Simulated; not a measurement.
# WNH+ (quartet): inputs that go wrong

3 inputs are run for WNH+ (quartet) as typed; the log has to tell whether the result can be used and what must change.

Program: an electronic-structure code, Gaussian basis. Level of theory: the settings change from run to run. These are calculated values, not measurements.

13 further runs of the same task are left out: 6 that didn't finish, 7 set aside as unsound or not needed.

### Step 1. The system

The geometry is a PBE0/def2-TZVP stationary point (not a proven minimum). No spin-orbit coupling is included. Elements past krypton take def2 core potentials.

3 atoms, charge 1, spin multiplicity 4.

Atoms are counted from 1 here; the program's logs count them from 0.

Bond lengths: W1–N2 1.681 Å, N2–H3 1.018 Å. Angles: W1–N2–H3 180.0°.

### Step 2. Try 1

Contents of in.yaml:

```yaml
crystal:
  periodic: [false, false, false]
  atoms:
    - {symbol: W, position_ang: [0.000000, 0.000000, 1.460058]}
    - {symbol: N, position_ang: [0.000000, 0.000000, -0.220962]}
    - {symbol: H, position_ang: [0.000000, 0.000000, -1.239096]}
basis:
  gaussian: {orbitals: def2-SVP}
total_charge: 1
magnetization: {spin_polarized: false, initial_magnetization: 3}
hamiltonian: {xc: {name: PBE0}}
correlation: {method: ccsd_t, electrons: outside_noble_gas}
multiplicity: 3
output: {forces: true}
```

Run with:

```bash
$ dft run in.yaml --threads 1 --pin off --events-out ev --progress --plain --max-ram 2393MiB
```

The log of the run:

```text
Error: YAML parse error: error: line 13 column 1: unknown field `multiplicity`, expected one of crystal, accuracy, basis, kpoints, hamiltonian, magnetization, projection, total_charge, correlation, batch, efield, external_charges, scf, relax, neb, saddle, md, ramp, phonons, dielectric, real_time, elastic, magnetic_configurations, gw, evaluate, workflow, output, checkpoint, execution
  --> <input>:13:1
   |
11 | hamiltonian: {xc: {name: PBE0}}
12 | correlation: {method: ccsd_t, electrons: outside_noble_gas}
13 | multiplicity: 3
   | ^ unknown field `multiplicity`, expected one of crystal, accuracy, basis, kpoints, hamiltonian, magnetization, projection, total_charge, correlation, batch, efield, external_charges, scf, relax, neb, saddle, md, ramp, phonons, dielectric, real_time, elastic, magnetic_configurations, gw, evaluate, workflow, output, checkpoint, execution
14 | output: {forces: true}
   |
```

Run time: 0.03 s. Hardware: 1 thread of Intel Xeon 6975P-C, shared host.

Diagnosis: The run was refused. The input holds a key that the program doesn't read here. To mend it, remove it or spell it as the reference does.

### Step 3. Try 2

Contents of in.yaml:

```yaml
crystal:
  periodic: [false, false, false]
  atoms:
    - {symbol: W, position_ang: [0.000000, 0.000000, 1.460058]}
    - {symbol: N, position_ang: [0.000000, 0.000000, -0.220962]}
    - {symbol: H, position_ang: [0.000000, 0.000000, -1.239096]}
basis:
  gaussian: {orbitals: def2-SVP}
total_charge: 1
magnetization: {spin_polarized: false, initial_magnetization: 3}
correlation: {method: fic_mrcisd_q, electrons: all, active_space: {window: {electrons: 5, orbitals: 5}, places: [1, 2]}}
accuracy: high
```

Same command.

The log of the run:

```text
Error: invalid value for `correlation.active_space`: name one of window, places and ras
```

Run time: 0.03 s. Hardware: 1 thread of Intel Xeon 6975P-C, shared host.

Diagnosis: The run was refused. The active space is defined twice. Cure: keep one definition.

### Step 4. Try 3

Contents of in.yaml:

```yaml
crystal:
  periodic: [false, false, false]
  atoms:
    - {symbol: W, position_ang: [0.000000, 0.000000, 1.460058]}
    - {symbol: N, position_ang: [0.000000, 0.000000, -0.220962]}
    - {symbol: H, position_ang: [0.000000, 0.000000, -1.239096]}
basis:
  gaussian: {orbitals: def2-SVP}
total_charge: 1
magnetization: {spin_polarized: false, initial_magnetization: 3}
correlation: {active_space: {window: {electrons: 5, orbitals: 5}, states: [{multiplicity: 4, weights: [1, 1]}], root: 5}}
accuracy: high
```

The command is unchanged.

The log of the run:

```text
Error: the active space averages no state 5, counted from zero
```

Run time: 0.03 s. Hardware: 1 thread of Intel Xeon 6975P-C, shared host.

Diagnosis: The run was refused. The root asked for lies beyond the states averaged. To mend it, average more states or name a lower root.

### Step 5. Summary

```csv
try,level,ended,cause,time
1,CCSD(T)/def2-SVP,refused,the input holds a key that the program doesn't read here,0.03 s
2,"MRCISD+Q(5,5)/def2-SVP",refused,the active space is defined twice,0.03 s
3,"CASSCF(5,5)/def2-SVP",refused,the root asked for lies beyond the states averaged,0.03 s
```

3 refused.
